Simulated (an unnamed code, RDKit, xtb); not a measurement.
**Isomers of C4H11NSSi, a sample narrowed down**

A sample of isomers of C4H11NSSi is drawn. Aim: find which of them has the lowest free energy at 298.15 K, then its properties. The sample is small against all isomers, and the most stable one of this formula need not be in it.

Plan: many cheap relaxations first (GFN2-xTB), then density-functional screening, relaxation at B3LYP/def2-SVP, vibrations (at GFN2-xTB) and a final energy. The numbers are computed, not measured.

## (1) Possible bonding patterns

Isomers were taken from a list of plausible structures; this is a sample, not all of them. That gives 14 candidates.

| label | SMILES | spin |
| --- | --- | --- |
| c046 | CN[Si@@H]1C[C@H](C)S1 | singlet |
| c143 | C/C=C\[Si@H](S)NC | singlet |
| c145 | N[SiH2][C@@H]1CCSC1 | singlet |
| c228 | CS[Si@@H]1C[C@@H](C)N1 | singlet |
| c243 | C=CCN(C)[SiH2]S | singlet |
| c281 | C/C=C(\C)S[SiH2]N | singlet |
| c310 | CN(C)/C=C/[SiH2]S | singlet |
| c403 | CCN([SiH3])C(C)=S | singlet |
| c468 | CN[SiH2]C1CSC1 | singlet |
| c530 | S[SiH2]N1CCCC1 | singlet |
| c540 | C/N=C\C[SiH2]SC | singlet |
| c752 | CN(C)[C@@H]1C[Si@H]1S | singlet |
| c943 | CSC[SiH2]CC=N | singlet |
| c957 | C=C[C@H](C)N[SiH2]S | singlet |

Candidates are built by distance geometry, with a force field where one applies, in up to four conformers (letters a to d).

## (2) Cheap relaxation of all starts

All 50 starts are relaxed the same way. One of them, c143c (taken from a list of plausible isomers, embedded by distance geometry and MMFF94), in full:

The input, start.xyz:

```xyz
18
c143c
C     -0.056162     2.212502     0.466650
C     -1.060918     1.129650     0.701399
C     -0.856205    -0.165071     0.997188
C      1.559599    -1.383276    -1.414939
N      1.757653    -0.875774    -0.104641
S      1.762950    -0.365309     2.916848
Si     0.728711    -1.111760     1.180744
H     -0.222593     3.031763     1.164989
H      0.973727     1.866032     0.549984
H     -0.199256     2.646598    -0.545019
H     -2.064281     1.461696     0.627211
H     -1.713494    -0.790022     1.061951
H      0.423009    -2.573696     1.394584
H      0.698458    -0.441166     3.722650
H      2.660884    -1.173021     0.191814
H      0.628360    -0.932337    -1.924426
H      2.366012    -1.030064    -2.089881
H      1.545492    -2.437081    -1.499942
```

Command:

```console
$ xtb start.xyz --gfn 2 --opt
```

Output, shortened:

```text
* xtb version 6.7.1
[...]
          :  # basis functions                  51          :
[...]
          :  # electrons                        42          :
[...]
          :  Hamiltonian                  GFN2-xTB          :
[...]
          :  net charge                          0          :
          :  unpaired electrons                  0          :
[...]
   *** convergence criteria satisfied after 14 iterations ***
[...]
   *** GEOMETRY OPTIMIZATION CONVERGED AFTER 17 ITERATIONS ***
[...]
   *** convergence criteria satisfied after 3 iterations ***
[...]
         ::                     SUMMARY                     ::
         :::::::::::::::::::::::::::::::::::::::::::::::::::::
         :: total energy             -22.078305207505 Eh    ::
         :: gradient norm              0.000618331496 Eh/a0 ::
         :: HOMO-LUMO gap              3.594214067460 eV    ::
         ::.................................................::
         :: SCC energy               -22.370038960465 Eh    ::
         :: -> isotropic ES            0.033070141261 Eh    ::
         :: -> anisotropic ES          0.003630519531 Eh    ::
         :: -> anisotropic XC          0.008802135610 Eh    ::
         :: -> dispersion             -0.014159812033 Eh    ::
         :: repulsion energy           0.291733752960 Eh    ::
         :: add. restraining           0.000000000000 Eh    ::
         :: total charge              -0.000000000000 e     ::
         :::::::::::::::::::::::::::::::::::::::::::::::::::::
[...]
        21        2.0000           -0.3640225              -9.9056 (HOMO)
        22                         -0.2319375              -6.3113 (LUMO)
[...]
          | TOTAL ENERGY              -22.078305207505 Eh   |
          | GRADIENT NORM               0.000618331496 Eh/α |
          | HOMO-LUMO GAP               3.594214067460 eV   |
           -------------------------------------------------
[...]
```

## (3) The minima found

50 of the 50 relaxations converged; 4 ended on a minimum already found. 46 distinct structures remain, the lowest 22 here:

| label | start | SMILES after | spin | energy (kcal/mol) |
| --- | --- | --- | --- | --- |
| c530d | drawn | S[SiH2]N1CCCC1 | singlet | 0.0 |
| c530a | drawn | S[SiH2]N1CCCC1 | singlet | 0.2 |
| c530c | drawn | S[SiH2]N1CCCC1 | singlet | 1.8 |
| c403b | drawn | CCN([SiH3])C(C)=S | singlet | 15.3 |
| c403a | drawn | CCN([SiH3])C(C)=S | singlet | 18.2 |
| c046d | drawn | CN[Si@@H]1C[C@H](C)S1 | singlet | 22.9 |
| c046c | drawn | CN[Si@@H]1C[C@H](C)S1 | singlet | 23.0 |
| c046b | drawn | CN[Si@@H]1C[C@H](C)S1 | singlet | 23.2 |
| c046a | drawn | CN[Si@@H]1C[C@H](C)S1 | singlet | 24.8 |
| c957c | drawn | C=C[C@H](C)N[SiH2]S | singlet | 27.0 |
| c957b | drawn | C=C[C@H](C)N[SiH2]S | singlet | 27.5 |
| c228b | drawn | CS[Si@@H]1C[C@@H](C)N1 | singlet | 27.8 |
| c957d | drawn | C=C[C@H](C)N[SiH2]S | singlet | 28.1 |
| c957a | drawn | C=C[C@H](C)N[SiH2]S | singlet | 28.3 |
| c281c | drawn | C/C=C(\C)S[SiH2]N | singlet | 29.1 |
| c145b | drawn | N[SiH2][C@@H]1CCSC1 | singlet | 29.2 |
| c281d | drawn | C/C=C(\C)S[SiH2]N | singlet | 29.2 |
| c145a | drawn | N[SiH2][C@@H]1CCSC1 | singlet | 29.2 |
| c145c | drawn | N[SiH2][C@@H]1CCSC1 | singlet | 29.3 |
| c243b | drawn | C=CCN(C)[SiH2]S | singlet | 29.9 |
| c281a | drawn | C/C=C(\C)S[SiH2]N | singlet | 30.3 |
| c145d | drawn | N[SiH2][C@@H]1CCSC1 | singlet | 30.8 |

## (4) Screening with a density functional

A choice of the minima (the low ones first, few conformers of a pattern, up to a cap) and the lowest that fell apart get a single point at r2SCAN-D4/def2-SVP on the tight-binding geometry, and one at HF/STO-3G for comparison. The lowest singlets are also tried as triplets at the same geometry (label ending in t). Within 30 kcal/mol but not screened, among others: c530c, c046b, c046a, c957d, c957a, c145c. The first, c530d:

The input, input.yaml:

```yaml
crystal:
  periodic: [false, false, false]
  atoms:
    - {symbol: C, position_ang: [-0.683470, -1.304333, -0.187876]}
    - {symbol: C, position_ang: [0.231641, -1.272011, 1.037822]}
    - {symbol: C, position_ang: [1.177667, -0.111634, 0.737282]}
    - {symbol: C, position_ang: [0.244786, 0.877132, 0.048658]}
    - {symbol: N, position_ang: [-0.621104, 0.040051, -0.750765]}
    - {symbol: S, position_ang: [-2.399997, -1.118241, -2.937114]}
    - {symbol: Si, position_ang: [-1.533637, 0.637589, -2.049958]}
    - {symbol: H, position_ang: [-2.945673, -0.489761, -3.963852]}
    - {symbol: H, position_ang: [-0.674574, 1.280422, -3.043943]}
    - {symbol: H, position_ang: [-2.648898, 1.519915, -1.684650]}
    - {symbol: H, position_ang: [-0.327800, -2.026574, -0.930244]}
    - {symbol: H, position_ang: [-1.708652, -1.577515, 0.076443]}
    - {symbol: H, position_ang: [-0.347765, -1.053147, 1.935623]}
    - {symbol: H, position_ang: [0.753425, -2.215516, 1.182105]}
    - {symbol: H, position_ang: [1.956145, -0.430446, 0.043653]}
    - {symbol: H, position_ang: [1.643204, 0.300569, 1.630024]}
    - {symbol: H, position_ang: [-0.334434, 1.438776, 0.795421]}
    - {symbol: H, position_ang: [0.765593, 1.596776, -0.584735]}
basis:
  gaussian:
    orbitals: def2-SVP
scf:
  lower_state_search: "off"
hamiltonian:
  xc: r2scan
  dispersion: d4
total_charge: 0
```

Command:

```console
$ dft run input.yaml --threads 4 --pin off --max-ram 7830MiB --events-out events.jsonl --progress --plain --runs-dir runs
```

Output, shortened:

```text
Warning: RAYON_NUM_THREADS=4 ignored (pool sized by the plan → 4); use --threads N
Functional definition: r2SCAN
  name "r2SCAN"
[...]
1843 factors; their error is unknown
[...]
mean field -24516.40161406 eV, -900.9611415028 hartree, gradient 6.3e-6 eV, S^2 0.000000; 0 other end points of the search recorded, 0 dependent functions left out
reference -24516.40162662 eV, -900.9611419646 hartree; 36, 36 occupied and 125, 125 virtual orbitals, 1843 factors
Total energy: -24516.53404909 eV, -900.9660084004 hartree
Checks for a lower state left out: stability, starts, cluster_reference, orbital_swaps, neighbouring_geometries, increment
```

Run time: 2.3 s. Hardware: 4 threads of Arm Neoverse V2, shared host; peak memory 0.23 GiB.

Relative energies in kcal/mol, each column from its lowest structure that stays in one piece:

| label | SMILES | spin | GFN2-xTB | HF/STO-3G | r2SCAN-D4/def2-SVP |
| --- | --- | --- | --- | --- | --- |
| c530a | S[SiH2]N1CCCC1 | singlet | 0.2 | 0.0 | 0.0 |
| c530d | S[SiH2]N1CCCC1 | singlet | 0.0 | 1.7 | 2.0 |
| c046d | CN[Si@@H]1C[C@H](C)S1 | singlet | 22.9 | 10.5 | 2.8 |
| c046c | CN[Si@@H]1C[C@H](C)S1 | singlet | 23.0 | 10.6 | 2.9 |
| c228b | CS[Si@@H]1C[C@@H](C)N1 | singlet | 27.8 | 12.9 | 6.6 |
| c145b | N[SiH2][C@@H]1CCSC1 | singlet | 29.2 | 6.0 | 8.6 |
| c145a | N[SiH2][C@@H]1CCSC1 | singlet | 29.2 | 5.9 | 8.7 |
| c281c | C/C=C(\C)S[SiH2]N | singlet | 29.1 | 40.2 | 10.1 |
| c281d | C/C=C(\C)S[SiH2]N | singlet | 29.2 | 40.4 | 10.9 |
| c957b | C=C[C@H](C)N[SiH2]S | singlet | 27.5 | 47.1 | 13.5 |
| c957c | C=C[C@H](C)N[SiH2]S | singlet | 27.0 | 46.5 | 14.3 |
| c403b | CCN([SiH3])C(C)=S | singlet | 15.3 | 47.3 | 14.6 |
| c403a | CCN([SiH3])C(C)=S | singlet | 18.2 | 44.9 | 16.8 |
| c243b | C=CCN(C)[SiH2]S | singlet | 29.9 | 50.8 | 21.8 |
| c046dt | CN[Si@@H]1C[C@H](C)S1 | triplet | – | – | 122.3 |
| c530at | S[SiH2]N1CCCC1 | triplet | – | – | 125.1 |

Measured from c530a, GFN2-xTB misplaces c228b by 21 kcal/mol against r2SCAN-D4/def2-SVP, so minima dropped on its energies alone could hide the lowest isomer.

(Part 1 of 3 ends here.)
